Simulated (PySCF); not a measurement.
# C2H8GeO2: NMR shifts at several levels of theory, part 2 of 2

PySCF 2.14.0. Atoms count from 0.

## 9. Nuclear shieldings: PBE0/pcSseg-0

Job settings and geometry (Å):

```
{"job": {"kind": "nmr", "xc": "PBE0", "basis": "pcSseg-0", "pop": true}, "charge": 0, "multiplicity": 1}
C     -1.910197     0.680581    -0.906256
O     -1.176926    -0.503723    -1.060480
Ge    -0.195616    -1.127918     0.280332
O      1.102222     0.027175     0.642431
C      2.085337     0.308162    -0.316607
H     -1.258615     1.565624    -0.785131
H     -2.524750     0.831979    -1.807666
H     -2.594338     0.646528    -0.036002
H     -1.016965    -1.189088     1.574927
H      0.378005    -2.446592    -0.254656
H      2.806815     1.016982     0.119438
H      2.646562    -0.595359    -0.624430
H      1.664021     0.768642    -1.229211
```

Level: GIAO PBE0/pcSseg-0 NMR shielding, non-relativistic, gas phase.

What it wrote:

```text
coarse grid: 47912 points
cycle   1  E = -2304.9005128165  dE = -6.771e-01  |g| = 8.447e-01  |ddm| = 3.350e+00
cycle   2  E = -2304.6741232166  dE =  2.264e-01  |g| = 1.370e+00  |ddm| = 2.409e+00
cycle   3  E = -2305.0348277702  dE = -3.607e-01  |g| = 4.427e-02  |ddm| = 1.634e+00
cycle   4  E = -2305.0352483131  dE = -4.205e-04  |g| = 1.225e-02  |ddm| = 7.501e-02
cycle   5  E = -2305.0352842095  dE = -3.590e-05  |g| = 1.172e-03  |ddm| = 2.139e-02
cycle   6  E = -2305.0352847194  dE = -5.099e-07  |g| = 1.955e-04  |ddm| = 2.881e-03
final grid: 100848 points
cycle   7  E = -2305.0353739558  dE = -4.384e-08  |g| = 1.280e-04  |ddm| = 9.692e-04
cycle   8  E = -2305.0353739530  dE =  2.772e-09  |g| = 1.924e-04  |ddm| = 3.400e-04
cycle   9  E = -2305.0353739597  dE = -6.647e-09  |g| = 2.078e-05  |ddm| = 1.811e-04
cycle  10  E = -2305.0353739598  dE = -9.277e-11  |g| = 6.888e-06  |ddm| = 3.472e-05
converged SCF energy = -2305.0353739598

GIAO shielding tensors (ppm)
atom      isotropic    diamagn.    paramagn.     s11        s22        s33       span
  0 C      135.548     244.978    -109.430    104.762    113.287    188.595     83.833
  1 O      324.242     399.504     -75.263    235.931    343.340    393.454    157.523
  2 Ge    1501.415    2748.564   -1247.149   1416.196   1477.883   1610.165    193.969
  3 O      324.106     399.191     -75.084    234.880    342.678    394.761    159.882
  4 C      135.905     243.836    -107.931    105.182    113.758    188.774     83.592
  5 H       29.057      28.844       0.213     23.806     27.425     35.939     12.134
  6 H       28.545      27.880       0.665     23.763     26.095     35.776     12.013
  7 H       29.332      28.767       0.565     25.240     26.555     36.201     10.961
  8 H       26.974      29.455      -2.481     20.223     22.448     38.252     18.029
  9 H       26.957      29.365      -2.408     20.203     22.409     38.259     18.056
 10 H       28.556      27.825       0.731     23.800     26.103     35.765     11.965
 11 H       29.317      28.423       0.894     25.182     26.548     36.220     11.038
 12 H       29.083      28.552       0.532     23.761     27.536     35.952     12.191
```

It took 4.8 s on 1 thread of Arm Neoverse V2, shared host; peak memory 0.57 GiB.

In short: δ C0 57.8, O1 13.7, Ge2 47, H8 5.87, H5 3.85 ppm (means over like atoms).

## 10. Nuclear shieldings: PBE0/pcSseg-2

Settings changed since step 9:

```diff
@@ -1,2 +1,2 @@
-{"job": {"kind": "nmr", "xc": "PBE0", "basis": "pcSseg-0", "pop": true}, "charge": 0, "multiplicity": 1}
+{"job": {"kind": "nmr", "xc": "PBE0", "basis": "pcSseg-2", "pop": true}, "charge": 0, "multiplicity": 1}
 C     -1.910197     0.680581    -0.906256
```

Method: GIAO PBE0/pcSseg-2 NMR shielding, non-relativistic, gas phase.

What it wrote:

```text
coarse grid: 47912 points
cycle   1  E = -2307.8981794164  dE = -2.833e-01  |g| = 1.387e+00  |ddm| = 2.336e+00
cycle   2  E = -2307.4674228866  dE =  4.308e-01  |g| = 2.111e+00  |ddm| = 1.613e+00
cycle   3  E = -2308.0918301325  dE = -6.244e-01  |g| = 2.398e-01  |ddm| = 1.242e+00
cycle   4  E = -2308.1008948017  dE = -9.065e-03  |g| = 1.033e-01  |ddm| = 1.452e-01
cycle   5  E = -2308.1018815210  dE = -9.867e-04  |g| = 1.176e-02  |ddm| = 4.095e-02
cycle   6  E = -2308.1018975769  dE = -1.606e-05  |g| = 2.063e-03  |ddm| = 6.382e-03
cycle   7  E = -2308.1018982690  dE = -6.921e-07  |g| = 8.727e-04  |ddm| = 1.773e-03
final grid: 100848 points
cycle   8  E = -2308.1019126223  dE = -6.553e-08  |g| = 1.012e-03  |ddm| = 2.499e-03
cycle   9  E = -2308.1019125456  dE =  7.676e-08  |g| = 1.166e-03  |ddm| = 1.251e-03
cycle  10  E = -2308.1019128667  dE = -3.212e-07  |g| = 9.058e-05  |ddm| = 6.760e-04
cycle  11  E = -2308.1019128676  dE = -8.422e-10  |g| = 1.337e-05  |ddm| = 3.508e-05
converged SCF energy = -2308.1019128676

GIAO shielding tensors (ppm)
atom      isotropic    diamagn.    paramagn.     s11        s22        s33       span
  0 C      127.587     239.177    -111.591     96.849    102.807    183.104     86.255
  1 O      304.037     385.437     -81.400    235.880    328.192    348.039    112.158
  2 Ge    1324.483    2757.694   -1433.210   1282.825   1293.872   1396.751    113.926
  3 O      303.917     387.735     -83.817    235.102    328.173    348.477    113.375
  4 C      127.879     238.103    -110.223     97.024    103.374    183.240     86.215
  5 H       27.509      30.181      -2.672     22.813     25.806     33.909     11.096
  6 H       27.497      27.592      -0.096     23.499     24.948     34.043     10.544
  7 H       27.777      28.990      -1.212     23.990     25.061     34.281     10.291
  8 H       26.012      29.650      -3.637     19.843     21.280     36.914     17.071
  9 H       25.997      29.321      -3.324     19.828     21.249     36.916     17.088
 10 H       27.509      27.835      -0.326     23.525     24.967     34.035     10.510
 11 H       27.774      28.320      -0.546     23.953     25.054     34.316     10.363
 12 H       27.514      29.709      -2.195     22.771     25.876     33.894     11.123
```

Run time: 40 s. Hardware: 1 thread of Arm Neoverse V2, shared host; peak memory 1.4 GiB.

In short: δ C0 56.4, O1 24.2, Ge2 13, H8 5.24, H5 3.65 ppm (means over like atoms).

## 11. Comparing the runs: NMR shifts

Shifts (ppm), means over like atoms, with basis size and wall time:

```csv
run,C0,H8,H5,O1,Ge2,functions,time
PBE0/6-31G*,52.3,5.59,3.62,21.5,39,104,7.7 s
PBE0/def2-SVP,51.6,5.08,3.51,32.5,-11,128,8.9 s
PBE0/def2-TZVP,54.6,5.41,3.62,27.0,16,220,21 s
PBE0/cc-pVDZ,52.2,5.10,3.60,35.5,6,123,9.6 s
PBE0/cc-pVTZ,54.1,5.25,3.63,28.2,20,275,30 s
PBE0/aug-cc-pVDZ,51.9,5.48,3.74,27.4,-7,200,18 s
PBE0/pcSseg-0,57.8,5.87,3.85,13.7,47,77,4.8 s
PBE0/pcSseg-2,56.4,5.24,3.65,24.2,13,319,40 s
```

## 12. Outcome

What follows sums up all 2 parts.

| quantity | value |
| --- | --- |
| rotational constants (main isotopes) | 4.56, 2.47, 1.83 GHz |
| 13C shifts against TMS (PBE0/6-31G*, means over atoms taken as alike) | 52.3 ppm |
| 1H shifts against TMS (PBE0/6-31G*, means over atoms taken as alike) | 5.59, 3.62 ppm |
| 17O shifts against H2O (PBE0/6-31G*, means over atoms taken as alike) | 21.5 ppm |
| 73Ge shifts against GeMe4 (PBE0/6-31G*) | 39 ppm |
| range of the shift of Ge2 | -11 to 47 ppm |

What this shows: Single values in the summary come from the first run of each kind that ended normally (PBE0/6-31G*), which need not be the best level. Over 10 steps the energy fell by 0.154 eV; of the close pairs, Ge2–H9 changed most, 1.494 to 1.534 Å. At PBE0/6-31G*: The widest tensor belongs to O1, O3: span 119 ppm, with a paramagnetic part of -84 ppm. In ppm, Ge2 moves most: its shift spreads over 58 ppm, from -11 (PBE0/def2-SVP) to 47 (PBE0/pcSseg-0). Spin-orbit coupling is left out, which matters for shieldings and couplings at and beside the heavy atoms.
